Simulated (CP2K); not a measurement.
# C2H5AlSSi (SMILES C#[C][AlH][S][SiH3]): GFN1-xTB

Wanted: the energy of C2H5AlSSi. 

Program for the calculation: CP2K 2026.2.

3 further runs of the same task are left out: 3 set aside as unsound or not needed.

## Step 1: Starting point

The species is C2H5AlSSi (10 atoms), meant as a singlet with charge 0. SMILES: `C#[C][AlH][S][SiH3]`. Geometry: a GFN2-xTB relaxation, a rough one for these elements and not checked as a minimum. This is one conformer, not always the lowest.

Bond lengths: C1–C2 1.212 Å, C2–Al3 1.941 Å, Al3–S4 2.191 Å, S4–Si5 2.159 Å, C1–H6 1.056 Å, Al3–H7 1.536 Å, Si5–H8 1.460 Å, Si5–H9 1.460 Å, Si5–H10 1.453 Å. Some angles: C1–C2–Al3 178.2°, C2–Al3–S4 122.3°, Al3–S4–Si5 103.3°, C2–C1–H6 179.1°, C2–Al3–H7 121.4°, S4–Al3–H7 116.2°, S4–Si5–H8 109.5°, S4–Si5–H9 109.6°, S4–Si5–H10 102.3°, H8–Si5–H9 109.9°.

## Step 2: A single-point energy at GFN1-xTB

File molecule.xyz:

```xyz
10

C      0.146870    -3.248930     0.228330
C      0.072140    -2.131470     0.692160
Al    -0.003240    -0.323300     1.395020
S      1.198980     1.308280     0.563510
Si    -0.006430     2.028550    -1.077040
H      0.202760    -4.227320    -0.163930
H     -0.911180     0.038080     2.579700
H     -0.216970     0.949040    -2.036950
H     -1.292530     2.500460    -0.570780
H      0.809610     3.106600    -1.610020
```

File job.inp:

```
&force_eval
  method QUICKSTEP
  &dft
    &qs
      method XTB
      eps_default 1.0E-10
      &xtb
        gfn_type 1
        check_atomic_charges F
      &end
    &end
    &poisson
      periodic NONE
      poisson_solver ANALYTIC
    &end
    &scf
      scf_guess ATOMIC
      eps_scf 1.0E-07
      max_scf 50
      &ot
        minimizer DIIS
        preconditioner FULL_ALL
      &end
      &outer_scf
        eps_scf 1.0E-07
        max_scf 8
      &end
    &end
    &print
      &moments
        periodic F
        reference COM
        max_moment 1
      &end
      &mo_cubes
        nlumo 5
        nhomo -1
        write_cube F
      &end
      &hirshfeld OFF
      &end
    &end
  &end
  &subsys
    &cell
      abc 10.5 15.3 12.6
      periodic NONE
    &end
    &topology
      coord_file_name molecule.xyz
      coord_file_format XYZ
      &center_coordinates
      &end
    &end
  &end
&end

&global
  project job
  run_type ENERGY
  print_level LOW
&end
```

Started as:

```
$ OMP_NUM_THREADS=1 cp2k.psmp job.inp > job.out
```

Standard output:

```text
CP2K| version string:                                       CP2K version 2026.2
[...]
 GLOBAL| Method name                                                        CP2K
[...]
 GLOBAL| Run type                                                         ENERGY
[...]
                             - Atoms:                                         10
[...]
                             - Spherical basis functions:                     45
[...]
 Number of electrons:                                                         26
[...]
     1 OT DIIS     0.15E+00    0.0     0.04900374       -13.7311960046 -1.37E+01
[...]
    13 OT DIIS     0.15E+00    0.0     0.00000007       -13.7793790177 -1.28E-12
  *** SCF run converged in    13 steps ***
[...]
 TB_DIPOLE| Moment [Debye]         -0.45211371      -0.27346973      -0.21988331
 TB_DIPOLE| Derivative [a.u.]       0.00000000       0.00000000       0.00000000
[...]
 ENERGY| Total FORCE_EVAL ( QS ) energy [hartree]            -13.779379017690534
[...]
```

Run time: 0.68 s. Hardware: 1 thread of Arm Neoverse N1, shared host; peak memory 0.15 GiB.

## Step 3: Outcome

At GFN1-xTB:

```
                                 quantity          value
                             total energy   -13.77938 Eh
dipole moment (from atomic charges alone)         0.57 D
                              HOMO energy      -11.48 eV
                        dispersion energy  -10.30 kJ/mol
```

What this shows: The dipole comes from point charges on the atoms alone, without atomic dipoles, so it is partial.
